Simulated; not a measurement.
# Si64BC63 defect cell: relaxing the atoms and single point, part 2 of 3

The task, for Si64BC63 defect cell: 3 runs in a chain (relaxing the atoms and single point).

DFT PBE, scalar-relativistic, plane waves, PAW, and further levels as typed in the inputs.

**3. Relaxing the atoms: HSE06**

It takes the final geometry of step 2.

input.yaml reads:

```yaml
crystal:
  lattice:
    - [12.3160000001, 0.0, 0.0]
    - [-6.1580000001, 10.6659688731, 0.0]
    - [0.0, 0.0, 10.082]
  atoms:
    - { symbol: Si, position: [0.0, 0.0, -0.0022655795] }
    - { symbol: Si, position: [0.0005578847, 0.2497992234, 2.76501e-05] }
    - { symbol: Si, position: [0.0001373368, 0.5000686684, 2.9016e-06] }
    - { symbol: Si, position: [0.0005578847, 0.7507586613, 2.76501e-05] }
    - { symbol: Si, position: [0.2492413387, -0.0005578847, 2.76501e-05] }
    - { symbol: Si, position: [0.2492413387, 0.2497992234, 2.76501e-05] }
    - { symbol: Si, position: [0.249970538, 0.499941076, -0.0002202626] }
    - { symbol: Si, position: [0.249970538, 0.750029462, -0.0002202626] }
    - { symbol: Si, position: [0.4999313316, -0.0001373368, 2.9016e-06] }
    - { symbol: Si, position: [0.4997147334, 0.2498573667, -9.73754e-05] }
    - { symbol: Si, position: [0.4999313316, 0.5000686684, 2.9016e-06] }
    - { symbol: Si, position: [0.500058924, 0.750029462, -0.0002202626] }
    - { symbol: Si, position: [0.7502007766, -0.0005578847, 2.76501e-05] }
    - { symbol: Si, position: [0.7501426333, 0.2498573667, -9.73754e-05] }
    - { symbol: Si, position: [0.7501426333, 0.5002852666, -9.73754e-05] }
    - { symbol: Si, position: [0.7502007766, 0.7507586613, 2.76501e-05] }
    - { symbol: B, position: [0.0, 0.0, 0.1886255117] }
    - { symbol: C, position: [0.0004815398, 0.2524961267, 0.1881640232] }
    - { symbol: C, position: [2.22521e-05, 0.500011126, 0.188301031] }
    - { symbol: C, position: [0.0004815398, 0.7479854131, 0.1881640232] }
    - { symbol: C, position: [0.2520145869, -0.0004815398, 0.1881640232] }
    - { symbol: C, position: [0.2520145869, 0.2524961267, 0.1881640232] }
    - { symbol: C, position: [0.2501445521, 0.5002891043, 0.188224493] }
    - { symbol: C, position: [0.2501445521, 0.7498554479, 0.188224493] }
    - { symbol: C, position: [0.499988874, -2.22521e-05, 0.188301031] }
    - { symbol: C, position: [0.5000570269, 0.2500285135, 0.1882377851] }
    - { symbol: C, position: [0.499988874, 0.500011126, 0.188301031] }
    - { symbol: C, position: [0.4997108957, 0.7498554479, 0.188224493] }
    - { symbol: C, position: [0.7475038733, -0.0004815398, 0.1881640232] }
    - { symbol: C, position: [0.7499714865, 0.2500285135, 0.1882377851] }
    - { symbol: C, position: [0.7499714865, 0.4999429731, 0.1882377851] }
    - { symbol: C, position: [0.7475038733, 0.7479854131, 0.1881640232] }
    - { symbol: Si, position: [0.0841071531, 0.1682143063, 0.2510352515] }
    - { symbol: Si, position: [0.0831764724, 0.4170101814, 0.2498231861] }
    - { symbol: Si, position: [0.0831764724, 0.666166291, 0.2498231861] }
    - { symbol: Si, position: [0.0841071531, 0.9158928469, 0.2510352515] }
    - { symbol: Si, position: [0.3325136061, 0.1662568031, 0.2492216277] }
    - { symbol: Si, position: [0.333833709, 0.4170101814, 0.2498231861] }
    - { symbol: Si, position: [0.3333333333, 0.6666666667, 0.2499711357] }
    - { symbol: Si, position: [0.333833709, 0.9168235276, 0.2498231861] }
    - { symbol: Si, position: [0.5833042565, 0.166608513, 0.2498573291] }
    - { symbol: Si, position: [0.5833042565, 0.4166957435, 0.2498573291] }
    - { symbol: Si, position: [0.5829898186, 0.666166291, 0.2498231861] }
    - { symbol: Si, position: [0.5829898186, 0.9168235276, 0.2498231861] }
    - { symbol: Si, position: [0.8337431969, 0.1662568031, 0.2492216277] }
    - { symbol: Si, position: [0.833391487, 0.4166957435, 0.2498573291] }
    - { symbol: Si, position: [0.8337431969, 0.6674863939, 0.2492216277] }
    - { symbol: Si, position: [0.8317856937, 0.9158928469, 0.2510352515] }
    - { symbol: C, position: [0.0843491884, 0.1686983768, 0.4395755536] }
    - { symbol: C, position: [0.0834700702, 0.4170331172, 0.4372081604] }
    - { symbol: C, position: [0.0834700702, 0.666436953, 0.4372081604] }
    - { symbol: C, position: [0.0843491884, 0.9156508116, 0.4395755536] }
    - { symbol: C, position: [0.3332606605, 0.1666303303, 0.4368270028] }
    - { symbol: C, position: [0.333563047, 0.4170331172, 0.4372081604] }
    - { symbol: C, position: [0.3333333333, 0.6666666667, 0.4372926683] }
    - { symbol: C, position: [0.333563047, 0.9165299298, 0.4372081604] }
    - { symbol: C, position: [0.5833238369, 0.1666476738, 0.4372398704] }
    - { symbol: C, position: [0.5833238369, 0.4166761631, 0.4372398704] }
    - { symbol: C, position: [0.5829668828, 0.666436953, 0.4372081604] }
    - { symbol: C, position: [0.5829668828, 0.9165299298, 0.4372081604] }
    - { symbol: C, position: [0.8333696697, 0.1666303303, 0.4368270028] }
    - { symbol: C, position: [0.8333523262, 0.4166761631, 0.4372398704] }
    - { symbol: C, position: [0.8333696697, 0.6667393395, 0.4368270028] }
    - { symbol: C, position: [0.8313016232, 0.9156508116, 0.4395755536] }
    - { symbol: Si, position: [0.1661874018, 0.0830937009, 0.4991989391] }
    - { symbol: Si, position: [0.1669665334, 0.3339330668, 0.5003336233] }
    - { symbol: Si, position: [0.1666209679, 0.5833104839, 0.4998086] }
    - { symbol: Si, position: [0.1669665334, 0.8330334666, 0.5003336233] }
    - { symbol: Si, position: [0.416379522, 0.0832093279, 0.4994899491] }
    - { symbol: Si, position: [0.416379522, 0.3331701941, 0.4994899491] }
    - { symbol: Si, position: [0.4166895161, 0.5833104839, 0.4998086] }
    - { symbol: Si, position: [0.4166895161, 0.8333790321, 0.4998086] }
    - { symbol: Si, position: [0.6668298059, 0.0832093279, 0.4994899491] }
    - { symbol: Si, position: [0.6666666667, 0.3333333333, 0.499596166] }
    - { symbol: Si, position: [0.6668298059, 0.583620478, 0.4994899491] }
    - { symbol: Si, position: [0.6660669332, 0.8330334666, 0.5003336233] }
    - { symbol: Si, position: [0.9169062991, 0.0830937009, 0.4991989391] }
    - { symbol: Si, position: [0.9167906721, 0.3331701941, 0.4994899491] }
    - { symbol: Si, position: [0.9167906721, 0.583620478, 0.4994899491] }
    - { symbol: Si, position: [0.9169062991, 0.8338125982, 0.4991989391] }
    - { symbol: C, position: [0.1667978679, 0.083398934, 0.6877685663] }
    - { symbol: C, position: [0.1672668064, 0.3345336128, 0.6880685119] }
    - { symbol: C, position: [0.1667369893, 0.5833684946, 0.6881516081] }
    - { symbol: C, position: [0.1672668064, 0.8327331936, 0.6880685119] }
    - { symbol: C, position: [0.4165982922, 0.0832716323, 0.6881620629] }
    - { symbol: C, position: [0.4165982922, 0.3333266599, 0.6881620629] }
    - { symbol: C, position: [0.4166315054, 0.5833684946, 0.6881516081] }
    - { symbol: C, position: [0.4166315054, 0.8332630107, 0.6881516081] }
    - { symbol: C, position: [0.6666733401, 0.0832716323, 0.6881620629] }
    - { symbol: C, position: [0.6666666667, 0.3333333333, 0.6881728189] }
    - { symbol: C, position: [0.6666733401, 0.5834017078, 0.6881620629] }
    - { symbol: C, position: [0.6654663872, 0.8327331936, 0.6880685119] }
    - { symbol: C, position: [0.916601066, 0.083398934, 0.6877685663] }
    - { symbol: C, position: [0.9167283677, 0.3333266599, 0.6881620629] }
    - { symbol: C, position: [0.9167283677, 0.5834017078, 0.6881620629] }
    - { symbol: C, position: [0.916601066, 0.8332021321, 0.6877685663] }
    - { symbol: Si, position: [0.0836700229, 0.1673400457, 0.7490875794] }
    - { symbol: Si, position: [0.0835531971, 0.4168243381, 0.7502685228] }
    - { symbol: Si, position: [0.0835531971, 0.666728859, 0.7502685228] }
    - { symbol: Si, position: [0.0836700229, 0.9163299771, 0.7490875794] }
    - { symbol: Si, position: [0.3329005236, 0.1664502618, 0.7502588471] }
    - { symbol: Si, position: [0.333271141, 0.4168243381, 0.7502685228] }
    - { symbol: Si, position: [0.3333333333, 0.6666666667, 0.750066678] }
    - { symbol: Si, position: [0.333271141, 0.9164468029, 0.7502685228] }
    - { symbol: Si, position: [0.5832603855, 0.166520771, 0.7500687138] }
    - { symbol: Si, position: [0.5832603855, 0.4167396145, 0.7500687138] }
    - { symbol: Si, position: [0.5831756619, 0.666728859, 0.7502685228] }
    - { symbol: Si, position: [0.5831756619, 0.9164468029, 0.7502685228] }
    - { symbol: Si, position: [0.8335497382, 0.1664502618, 0.7502588471] }
    - { symbol: Si, position: [0.833479229, 0.4167396145, 0.7500687138] }
    - { symbol: Si, position: [0.8335497382, 0.6670994764, 0.7502588471] }
    - { symbol: Si, position: [0.8326599543, 0.9163299771, 0.7490875794] }
    - { symbol: C, position: [0.0840147214, 0.1680294428, 0.9342006856] }
    - { symbol: C, position: [0.0833415435, 0.4168605677, 0.9372118823] }
    - { symbol: C, position: [0.0833415435, 0.6664809758, 0.9372118823] }
    - { symbol: C, position: [0.0840147214, 0.9159852786, 0.9342006856] }
    - { symbol: C, position: [0.3331909518, 0.1665954759, 0.9373745386] }
    - { symbol: C, position: [0.3335190242, 0.4168605677, 0.9372118823] }
    - { symbol: C, position: [0.3333333333, 0.6666666667, 0.9371617185] }
    - { symbol: C, position: [0.3335190242, 0.9166584565, 0.9372118823] }
    - { symbol: C, position: [0.5833359659, 0.1666719318, 0.9372233329] }
    - { symbol: C, position: [0.5833359659, 0.4166640341, 0.9372233329] }
    - { symbol: C, position: [0.5831394323, 0.6664809758, 0.9372118823] }
    - { symbol: C, position: [0.5831394323, 0.9166584565, 0.9372118823] }
    - { symbol: C, position: [0.8334045241, 0.1665954759, 0.9373745386] }
    - { symbol: C, position: [0.8333280682, 0.4166640341, 0.9372233329] }
    - { symbol: C, position: [0.8334045241, 0.6668090482, 0.9373745386] }
    - { symbol: C, position: [0.8319705572, 0.9159852786, 0.9342006856] }
total_charge: -1
scf:
  occupations: { method: fixed }
output:
  forces: true
  stress: false
  eigenvalues: true
  efg: {}
  charged_corrections: { epsilon: 10.0 }
hamiltonian:
  xc: hse06
kpoints:
  mp_grid: { grid: [1, 1, 1] }
basis:
  ecutwfc: 450
relax:
  f_tol: 0.03
  max_steps: 40
```

Command:

```
$ dft run input.yaml --threads 16 --pin off --max-ram 40960MiB --backend cpu --events-out ev --progress --plain --runs-dir out
```

What it wrote:

```text
Warning: RAYON_NUM_THREADS=16 ignored (pool sized by the plan → 16); use --threads N
exact exchange: scf.exx.singularity resolves to wigner_seitz, which cuts the screened interaction at the faces of the exchange supercell's Wigner-Seitz cell, so that each pair interacts once, at the shortest of its separations (the periodic images that this leaves out come, for a point-like exchange hole, to about 0.003 eV on a filled level). The cut falls within the interaction's reach, and what an exchange supercell this small leaves in the energy, the band gaps and, where it is computed, the pressure is not bounded here. The exchange supercell (the smallest cell that an SCF of this deck is solved on times the 1×1×1 mesh of the exchange sum) has its nearest image at L = 10.08 Å, 2.10 times the interaction's range 1/ω = 4.81 Å. A denser mesh of the exchange sum (kpoints.mp_grid; where a k-mesh is refused, the cell repeated along its short axes), shrinks what is left. The k-mesh (kpoints.mp_grid) can leave an error of its own, as it does under a semilocal functional: two runs of this structure under PBE, one on that k-mesh and one on a denser one or on the cell repeated (per cell), show about how large it is in the energy; in a metal the hybrid's can be larger than they show. Converge the k-mesh under the hybrid itself. See scf.exx.q_mesh
Engine: dft, x86_64-unknown-linux-gnu
Pseudopotentials: kind: paw
Pseudopotential: Si, paw, valence charge 4, recommended cutoff 420 eV (normal), Si.paw
Pseudopotential: B, paw, valence charge 3, recommended cutoff 420 eV (normal), B.paw
Pseudopotential: C, paw, valence charge 4, recommended cutoff 420 eV (normal), C.paw
Functional definition: HSE06
  parameter a = 0.25
  parameter omega = 0.11/bohr
  exchange = pbe_x - a*pbe_x_sr(omega) + a*exact_x_sr(omega)
  correlation = pbe_c
davidson cushion auto → on  (no smearing: the cushion is to keep the highest requested band from converging to the state above it; pin scf.eigensolver.cushion to override)
Crystal: 128 atoms, lattice volume = 1324.392 Å³
Basis set: ecut = 450 eV, 28679 PW (Γ), exchange–correlation on 180×180×144 points (8 copies of the dense FFT grid, shifted against one another)
Bands: 384, of which v1, the nominal top of the filled ones, is band 256 counted from 1 (255 counted from 0)
Symmetry: 6 space group operations
Space group: P3m1 (ITA 156), of the structure as read, at distance tolerance 1.1e-4 Å
k-points: 1
Non-local potential: Si, projectors of the file, l = 0: 2, l = 1: 2, l = 2: 2
Non-local potential: B, projectors of the file, l = 0: 2, l = 1: 2, l = 2: 1
Non-local potential: C, projectors of the file, l = 0: 2, l = 1: 2, l = 2: 1
PAW form: soft (Blöchl's): semilocal exchange-correlation on the pseudo side does not see the compensation charge
PAW frozen core: Si, regenerated for the run's functional, and the local potential with it (the file was generated under x = pbe(κ = 0.804, μ = 0.2195149727645171), c = pbe(β = 0.06672455060314922))
PAW frozen core: B, regenerated for the run's functional, and the local potential with it (the file was generated under x = pbe(κ = 0.804, μ = 0.2195149727645171), c = pbe(β = 0.06672455060314922))
PAW frozen core: C, regenerated for the run's functional, and the local potential with it (the file was generated under x = pbe(κ = 0.804, μ = 0.2195149727645171), c = pbe(β = 0.06672455060314922))
PAW one-centre angular grid: Si, 110 points (default); XC on 64 Gauss nodes
PAW one-centre angular grid: B, 110 points (default); XC on 64 Gauss nodes
PAW one-centre angular grid: C, 110 points (default); XC on 64 Gauss nodes
Initial density: superposition of atomic densities (neutral atoms scaled as one to the charged cell's electrons: chi_scale 0, normalization atom), corrected by the library's trained network
Initial wavefunctions: pseudopotential atomic-orbital guess
[... 532 lines left out ...]
    - { symbol: Si, position: [0.6660818762471732, 0.8330409381235866, 0.5003569067325554] }
    - { symbol: Si, position: [0.9168944538130148, 0.08310554618698518, 0.4992256983824817] }
    - { symbol: Si, position: [0.9167868767711802, 0.33318169173659984, 0.4994974509340815] }
    - { symbol: Si, position: [0.9167868767711802, 0.5836051850345805, 0.4994974509340815] }
    - { symbol: Si, position: [0.9168944538130148, 0.8337889076260298, 0.4992256983824817] }
    - { symbol: C, position: [0.1668158836493997, 0.08340794182469985, 0.6877837728489917] }
    - { symbol: C, position: [0.1672624766394854, 0.33452495327897075, 0.6880804441417246] }
    - { symbol: C, position: [0.1667366479680815, 0.5833683239840407, 0.688172116546924] }
    - { symbol: C, position: [0.1672624766394854, 0.8327375233605147, 0.6880804441417246] }
    - { symbol: C, position: [0.4166053797546402, 0.08327299318710701, 0.6881727485501605] }
    - { symbol: C, position: [0.4166053797546402, 0.3333323865675331, 0.6881727485501605] }
    - { symbol: C, position: [0.41663167601595924, 0.5833683239840407, 0.688172116546924] }
    - { symbol: C, position: [0.4166316760159594, 0.8332633520319187, 0.688172116546924] }
    - { symbol: C, position: [0.6666676134324668, 0.083272993187107, 0.6881727485501605] }
    - { symbol: C, position: [0.6666666666666665, 0.33333333333333337, 0.6881755321086915] }
    - { symbol: C, position: [0.6666676134324669, 0.5833946202453599, 0.6881727485501605] }
    - { symbol: C, position: [0.6654750467210292, 0.8327375233605145, 0.6880804441417246] }
    - { symbol: C, position: [0.9165920581753001, 0.08340794182469985, 0.6877837728489917] }
    - { symbol: C, position: [0.9167270068128929, 0.33333238656753317, 0.6881727485501605] }
    - { symbol: C, position: [0.9167270068128929, 0.5833946202453598, 0.6881727485501605] }
    - { symbol: C, position: [0.9165920581753002, 0.8331841163506004, 0.6877837728489917] }
    - { symbol: Si, position: [0.08366657136801105, 0.167333142736022, 0.7490637959211114] }
    - { symbol: Si, position: [0.08355440431116798, 0.4168220057695013, 0.750238702481553] }
    - { symbol: Si, position: [0.083554404311168, 0.6667323985416669, 0.750238702481553] }
    - { symbol: Si, position: [0.08366657136801103, 0.9163334286319891, 0.7490637959211114] }
    - { symbol: Si, position: [0.3329104291624842, 0.16645521458124213, 0.7502205607626725] }
    - { symbol: Si, position: [0.3332676014583333, 0.4168220057695012, 0.750238702481553] }
    - { symbol: Si, position: [0.3333333333333335, 0.6666666666666667, 0.7500515296733127] }
    - { symbol: Si, position: [0.3332676014583334, 0.9164455956888322, 0.750238702481553] }
    - { symbol: Si, position: [0.5832631061203231, 0.1665262122406461, 0.7500398301344511] }
    - { symbol: Si, position: [0.5832631061203231, 0.416736893879677, 0.7500398301344511] }
    - { symbol: Si, position: [0.5831779942304988, 0.6667323985416668, 0.750238702481553] }
    - { symbol: Si, position: [0.5831779942304989, 0.9164455956888322, 0.750238702481553] }
    - { symbol: Si, position: [0.8335447854187579, 0.1664552145812421, 0.7502205607626725] }
    - { symbol: Si, position: [0.8334737877593539, 0.41673689387967694, 0.7500398301344511] }
    - { symbol: Si, position: [0.8335447854187576, 0.6670895708375157, 0.7502205607626725] }
    - { symbol: Si, position: [0.8326668572639779, 0.916333428631989, 0.7490637959211114] }
    - { symbol: C, position: [0.08404216564282, 0.1680843312856399, 0.9341807578136737] }
    - { symbol: C, position: [0.08336179804455102, 0.41688049939521277, 0.9372169335040931] }
    - { symbol: C, position: [0.08336179804455102, 0.6664812986493384, 0.9372169335040931] }
    - { symbol: C, position: [0.08404216564282002, 0.9159578343571801, 0.9341807578136737] }
    - { symbol: C, position: [0.33320496554061174, 0.16660248277030582, 0.937377679421852] }
    - { symbol: C, position: [0.33351870135066175, 0.41688049939521277, 0.9372169335040931] }
    - { symbol: C, position: [0.3333333333333335, 0.6666666666666667, 0.9371806268850132] }
    - { symbol: C, position: [0.3335187013506618, 0.9166382019554491, 0.9372169335040931] }
    - { symbol: C, position: [0.5833301744345716, 0.1666603488691432, 0.9372319449307692] }
    - { symbol: C, position: [0.5833301744345716, 0.4166698255654285, 0.9372319449307692] }
    - { symbol: C, position: [0.5831195006047872, 0.6664812986493381, 0.9372169335040931] }
    - { symbol: C, position: [0.5831195006047871, 0.9166382019554491, 0.9372169335040931] }
    - { symbol: C, position: [0.8333975172296941, 0.16660248277030587, 0.937377679421852] }
    - { symbol: C, position: [0.8333396511308568, 0.41666982556542836, 0.9372319449307692] }
    - { symbol: C, position: [0.8333975172296941, 0.6667950344593884, 0.937377679421852] }
    - { symbol: C, position: [0.8319156687143601, 0.91595783435718, 0.9341807578136737] }
```

Run time: 2 min. Hardware: 16 threads of Intel Xeon 6975P-C (Granite Rapids), shared host; peak memory 5.5 GiB.

The steps of the relaxation:

| step | energy from step 1 (eV/cell) | largest force component (eV/Å) |
| --- | --- | --- |
| 1 | 0.0000 | 0.0503 |
| 2 | -0.0004 | 0.0157 |

Step 1 is the start.

(Part 2 of 3 ends here.)
